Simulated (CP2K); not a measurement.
# PM6 run of AlClH3NO (SMILES [NH2][Al]([OH])[Cl])

Aim: the energy difference between two shapes of AlClH3NO at PM6, from 2 runs. 

The results are computed with CP2K 2026.2.

## Step 1: The system as given

AlClH3NO: 7 atoms, total charge 0, spin state singlet. As SMILES, `[NH2][Al]([OH])[Cl]`. Geometry: a GFN2-xTB relaxation, a rough one for these elements and not checked as a minimum.

Bond lengths: N1–Al2 1.776 Å, Al2–O3 1.641 Å, Al2–Cl4 2.029 Å, N1–H5 1.008 Å, N1–H6 1.008 Å, O3–H7 0.945 Å. Angles: N1–Al2–O3 120.6°, N1–Al2–Cl4 120.4°, O3–Al2–Cl4 118.9°, Al2–N1–H5 125.4°, Al2–N1–H6 124.6°, Al2–O3–H7 174.7°, H5–N1–H6 109.9°.

## Step 2: A single-point energy at PM6

gas.inp reads:

```
&GLOBAL
  PROJECT_NAME gas
  RUN_TYPE ENERGY
  PRINT_LEVEL MEDIUM
&END GLOBAL
&FORCE_EVAL
  METHOD QUICKSTEP
  &DFT
    &QS
      METHOD PM6
      EPS_DEFAULT 1.0E-10
      &SE
        &COULOMB
          CUTOFF [angstrom] 50
          RC_RANGE [angstrom] 0
        &END COULOMB
        &EXCHANGE
          CUTOFF [angstrom] 50
          RC_RANGE [angstrom] 0
        &END EXCHANGE
      &END SE
    &END QS
    &POISSON
      PERIODIC NONE
      POISSON_SOLVER ANALYTIC
    &END POISSON
    &SCF
      SCF_GUESS ATOMIC
      EPS_SCF 1.0E-06
      MAX_SCF 50
      &OT
        MINIMIZER DIIS
        PRECONDITIONER FULL_ALL
      &END OT
      &OUTER_SCF
        EPS_SCF 1.0E-06
        MAX_SCF 10
      &END OUTER_SCF
    &END SCF
    &PRINT
      &MOMENTS
        PERIODIC F
        REFERENCE COM
        MAX_MOMENT 1
      &END MOMENTS
      &MO_CUBES
        NLUMO 5
        NHOMO -1
        WRITE_CUBE F
      &END MO_CUBES
      &HIRSHFELD OFF
      &END HIRSHFELD
    &END PRINT
  &END DFT
  &SUBSYS
    &CELL
      ABC 11.5 11.5 10.5
      PERIODIC NONE
    &END CELL
    &COORD
      SCALED T
      N    0.41827043   0.59638565   0.53138810
      Al   0.46717304   0.45220130   0.50297190
      O    0.58439304   0.40244913   0.57352333
      Cl   0.37855304   0.34610478   0.38291571
      H    0.34706609   0.63303348   0.49240048
      H    0.45840348   0.65389522   0.58890714
      H    0.65293391   0.38075783   0.61708429
    &END COORD
  &END SUBSYS
&END FORCE_EVAL
```

Launch:

```console
$ OMP_NUM_THREADS=1 cp2k.psmp gas.inp > gas.out
```

Standard output:

```text
CP2K| version string:                                       CP2K version 2026.2
 CP2K| Input file name                                                   gas.inp

 GLOBAL| Basis set file name                                           BASIS_SET
 GLOBAL| Potential file name                                           POTENTIAL
 GLOBAL| Coordinate file name                                      __STD_INPUT__
 GLOBAL| Method name                                                        CP2K
 GLOBAL| Project name                                                        gas
 GLOBAL| Run type                                                         ENERGY
 GLOBAL| FFT library                                                       FFTW3
 GLOBAL| Diagonalization library                                       ScaLAPACK
 GLOBAL| Global print level                                               MEDIUM
 GLOBAL| Total number of message passing processes                             1
 GLOBAL| Number of threads for this process                                    1
 GLOBAL| CPU model name                                 Intel(R) Xeon(R) 6975P-C

 CELL| Volume [angstrom^3]:                                          1388.625000
 CELL| Vector a [angstrom]:      11.500     0.000     0.000   |a| =    11.500000
 CELL| Vector b [angstrom]:       0.000    11.500     0.000   |b| =    11.500000
 CELL| Vector c [angstrom]:       0.000     0.000    10.500   |c| =    10.500000
 CELL| Angle (b,c), alpha [degree]:                                    90.000000
 CELL| Angle (a,c), beta  [degree]:                                    90.000000
 CELL| Angle (a,b), gamma [degree]:                                    90.000000
 CELL| Numerically orthorhombic:                                             YES
 CELL| Periodicity                                                          NONE

[... 173 lines left out ...]
  Step     Update method      Time    Convergence         Total energy    Change
[... 7 lines left out ...]
  *** SCF run converged in    45 steps ***
[... 6 lines left out ...]
  Total energy [eV]:                                         -820.05291240181543
[... 2 lines left out ...]
  Heat of formation [kcal/mol]:                               -99.08892738930540
[... 1 line left out ...]
  outer SCF iter =    1 RMS gradient =   0.85E-06 energy =        -30.1363913252
  outer SCF loop converged in   1 iterations or   45 steps
[... 13 lines left out ...]
 SE_DIPOLE| Dipole type                                             non-periodic
 SE_DIPOLE| Moment [a.u.]          -0.41507193      -0.75705529      -0.60491199
 SE_DIPOLE| Moment [Debye]         -1.05500752      -1.92424244      -1.53753277
 SE_DIPOLE| Derivative [a.u.]       0.00000000       0.00000000       0.00000000
[... 1 line left out ...]
 *** WARNING in qs_scf_post_se.F:140 :: Printing of MO cube files not ***
 *** implemented for Semi-Empirical method.                           ***

 ENERGY| Total FORCE_EVAL ( QS ) energy [hartree]            -30.136391325214881

 MEMORY| Estimated peak process memory [MiB]                                 188

 -------------------------------------------------------------------------------
 ----                             MULTIGRID INFO                            ----
 -------------------------------------------------------------------------------
 total grid count     :          4422              cutoff [a.u.]            1.00

 -------------------------------------------------------------------------------
 -                                                                             -
 -                                T I M I N G                                  -
 -                                                                             -
 -------------------------------------------------------------------------------
 SUBROUTINE                       CALLS  ASD         SELF TIME        TOTAL TIME
                                MAXIMUM       AVERAGE  MAXIMUM  AVERAGE  MAXIMUM
 CP2K                                 1  1.0    0.003    0.003    0.266    0.266
 qs_energies                          1  2.0    0.000    0.000    0.258    0.258
 scf_env_do_scf                       1  3.0    0.000    0.000    0.255    0.255
 scf_env_do_scf_inner_loop           45  4.0    0.002    0.002    0.250    0.250
 qs_scf_new_mos                      45  5.0    0.000    0.000    0.225    0.225
 qs_scf_loop_do_ot                   45  6.0    0.000    0.000    0.224    0.224
 ot_scf_mini                         45  7.0    0.000    0.000    0.215    0.215
 dbcsr_multiply_generic             997 10.3    0.011    0.011    0.186    0.186
 ot_mini                             45  8.0    0.000    0.000    0.139    0.139
 qs_ot_get_derivative                45  9.0    0.000    0.000    0.110    0.110
 make_m2s                          1994 11.3    0.006    0.006    0.094    0.094
 qs_ot_get_derivative_diag           44 10.0    0.000    0.000    0.084    0.084
 qs_ot_get_p                         46  8.0    0.000    0.000    0.059    0.059
 make_images                       1994 12.3    0.013    0.013    0.058    0.058
 multiply_cannon                    997 11.3    0.021    0.021    0.040    0.040
 -------------------------------------------------------------------------------

 -------------------------------------------------------------------------------
```

It took 1.2 s on 1 thread of Intel Xeon 6975P-C (Granite Rapids), shared host; peak memory 0.19 GiB.

## Step 3: The distorted shape at the same level

job.inp reads:

```
&GLOBAL
   PROJECT job
   RUN_TYPE ENERGY
   PRINT_LEVEL MEDIUM
&END GLOBAL

&FORCE_EVAL
   METHOD QUICKSTEP
   &DFT
      &QS
         METHOD PM6
         EPS_DEFAULT 1.0E-10
         &SE
            &COULOMB
               CUTOFF [angstrom] 50
               RC_RANGE [angstrom] 0
            &END COULOMB
            &EXCHANGE
               CUTOFF [angstrom] 50
               RC_RANGE [angstrom] 0
            &END EXCHANGE
         &END SE
      &END QS
      &POISSON
         PERIODIC NONE
         POISSON_SOLVER ANALYTIC
      &END POISSON
      &SCF
         SCF_GUESS ATOMIC
         EPS_SCF 1.0E-06
         MAX_SCF 50
         &OT
            MINIMIZER DIIS
            PRECONDITIONER FULL_ALL
         &END OT
         &OUTER_SCF
            EPS_SCF 1.0E-06
            MAX_SCF 10
         &END OUTER_SCF
      &END SCF
      &PRINT
         &MOMENTS
            PERIODIC F
            REFERENCE COM
            MAX_MOMENT 1
         &END MOMENTS
         &MO_CUBES
            NLUMO 5
            NHOMO -1
            WRITE_CUBE F
         &END MO_CUBES
         &HIRSHFELD OFF
         &END HIRSHFELD
      &END PRINT
   &END DFT
   &SUBSYS
      &CELL
         ABC 11.6 11.5 10.5
         PERIODIC NONE
      &END CELL
      &COORD
         SCALED T
         N    0.42278668   0.57054026   0.52830643
         Al   0.47350384   0.43931026   0.49095548
         O    0.58235435   0.38547504   0.57807195
         Cl   0.36387013   0.34997235   0.38302157
         H    0.34546022   0.63304357   0.49215462
         H    0.47085082   0.65002765   0.60298776
         H    0.65453978   0.37103609   0.61697843
      &END COORD
   &END SUBSYS
&END FORCE_EVAL
```

Launch:

```console
$ OMP_NUM_THREADS=1 cp2k.psmp job.inp > job.out
```

Standard output:

```text
CP2K| version string:                                       CP2K version 2026.2
 CP2K| Input file name                                                   job.inp

 GLOBAL| Basis set file name                                           BASIS_SET
 GLOBAL| Potential file name                                           POTENTIAL
 GLOBAL| Coordinate file name                                      __STD_INPUT__
 GLOBAL| Method name                                                        CP2K
 GLOBAL| Project name                                                        job
 GLOBAL| Run type                                                         ENERGY
 GLOBAL| FFT library                                                       FFTW3
 GLOBAL| Diagonalization library                                       ScaLAPACK
 GLOBAL| Global print level                                               MEDIUM
 GLOBAL| Total number of message passing processes                             1
 GLOBAL| Number of threads for this process                                    1
 GLOBAL| CPU model name                                 Intel(R) Xeon(R) 6975P-C

 CELL| Volume [angstrom^3]:                                          1400.700000
 CELL| Vector a [angstrom]:      11.600     0.000     0.000   |a| =    11.600000
 CELL| Vector b [angstrom]:       0.000    11.500     0.000   |b| =    11.500000
 CELL| Vector c [angstrom]:       0.000     0.000    10.500   |c| =    10.500000
 CELL| Angle (b,c), alpha [degree]:                                    90.000000
 CELL| Angle (a,c), beta  [degree]:                                    90.000000
 CELL| Angle (a,b), gamma [degree]:                                    90.000000
 CELL| Numerically orthorhombic:                                             YES
 CELL| Periodicity                                                          NONE

[... 173 lines left out ...]
  Step     Update method      Time    Convergence         Total energy    Change
[... 7 lines left out ...]
  *** SCF run converged in    42 steps ***
[... 6 lines left out ...]
  Total energy [eV]:                                         -818.19467998534117
[... 2 lines left out ...]
  Heat of formation [kcal/mol]:                               -56.23706647127132
[... 1 line left out ...]
  outer SCF iter =    1 RMS gradient =   0.93E-06 energy =        -30.0681025375
  outer SCF loop converged in   1 iterations or   42 steps
[... 13 lines left out ...]
 SE_DIPOLE| Dipole type                                             non-periodic
 SE_DIPOLE| Moment [a.u.]          -0.63476690      -1.30228916      -0.28079964
 SE_DIPOLE| Moment [Debye]         -1.61341637      -3.31008856      -0.71372142
 SE_DIPOLE| Derivative [a.u.]       0.00000000       0.00000000       0.00000000
[... 1 line left out ...]
 *** WARNING in qs_scf_post_se.F:140 :: Printing of MO cube files not ***
 *** implemented for Semi-Empirical method.                           ***

 ENERGY| Total FORCE_EVAL ( QS ) energy [hartree]            -30.068102537468185

 MEMORY| Estimated peak process memory [MiB]                                 188

 -------------------------------------------------------------------------------
 ----                             MULTIGRID INFO                            ----
 -------------------------------------------------------------------------------
 total grid count     :          4422              cutoff [a.u.]            1.00

 -------------------------------------------------------------------------------
 -                                                                             -
 -                                T I M I N G                                  -
 -                                                                             -
 -------------------------------------------------------------------------------
 SUBROUTINE                       CALLS  ASD         SELF TIME        TOTAL TIME
                                MAXIMUM       AVERAGE  MAXIMUM  AVERAGE  MAXIMUM
 CP2K                                 1  1.0    0.004    0.004    0.292    0.292
 qs_energies                          1  2.0    0.000    0.000    0.282    0.282
 scf_env_do_scf                       1  3.0    0.000    0.000    0.278    0.278
 scf_env_do_scf_inner_loop           42  4.0    0.002    0.002    0.271    0.271
 qs_scf_new_mos                      42  5.0    0.000    0.000    0.241    0.241
 qs_scf_loop_do_ot                   42  6.0    0.000    0.000    0.241    0.241
 ot_scf_mini                         42  7.0    0.000    0.000    0.231    0.231
 dbcsr_multiply_generic             931 10.3    0.013    0.013    0.200    0.200
 ot_mini                             42  8.0    0.000    0.000    0.148    0.148
 qs_ot_get_derivative                42  9.0    0.000    0.000    0.117    0.117
 make_m2s                          1862 11.3    0.007    0.007    0.099    0.099
 qs_ot_get_derivative_diag           41 10.0    0.000    0.000    0.090    0.090
 qs_ot_get_p                         43  8.0    0.000    0.000    0.065    0.065
 make_images                       1862 12.3    0.014    0.014    0.061    0.061
 multiply_cannon                    931 11.3    0.022    0.022    0.043    0.043
 -------------------------------------------------------------------------------

 -------------------------------------------------------------------------------
```

It took 1.2 s on 1 thread of Intel Xeon 6975P-C (Granite Rapids), shared host; peak memory 0.18 GiB.

## Step 4: Results

Level: PM6.

```
                              quantity           value
             first shape: total energy    -30.13639 Eh
            first shape: dipole moment          2.68 D
        first shape: heat of formation  -99.1 kcal/mol
         distorted shape: total energy    -30.06810 Eh
        distorted shape: dipole moment          3.75 D
    distorted shape: heat of formation  -56.2 kcal/mol
energy change with the atoms displaced        1.858 eV
```

**Reading.** With the atoms displaced the energy rises by 1.86 eV (43 kcal/mol). The first shape isn't relaxed at this level, so the change isn't measured from a minimum.
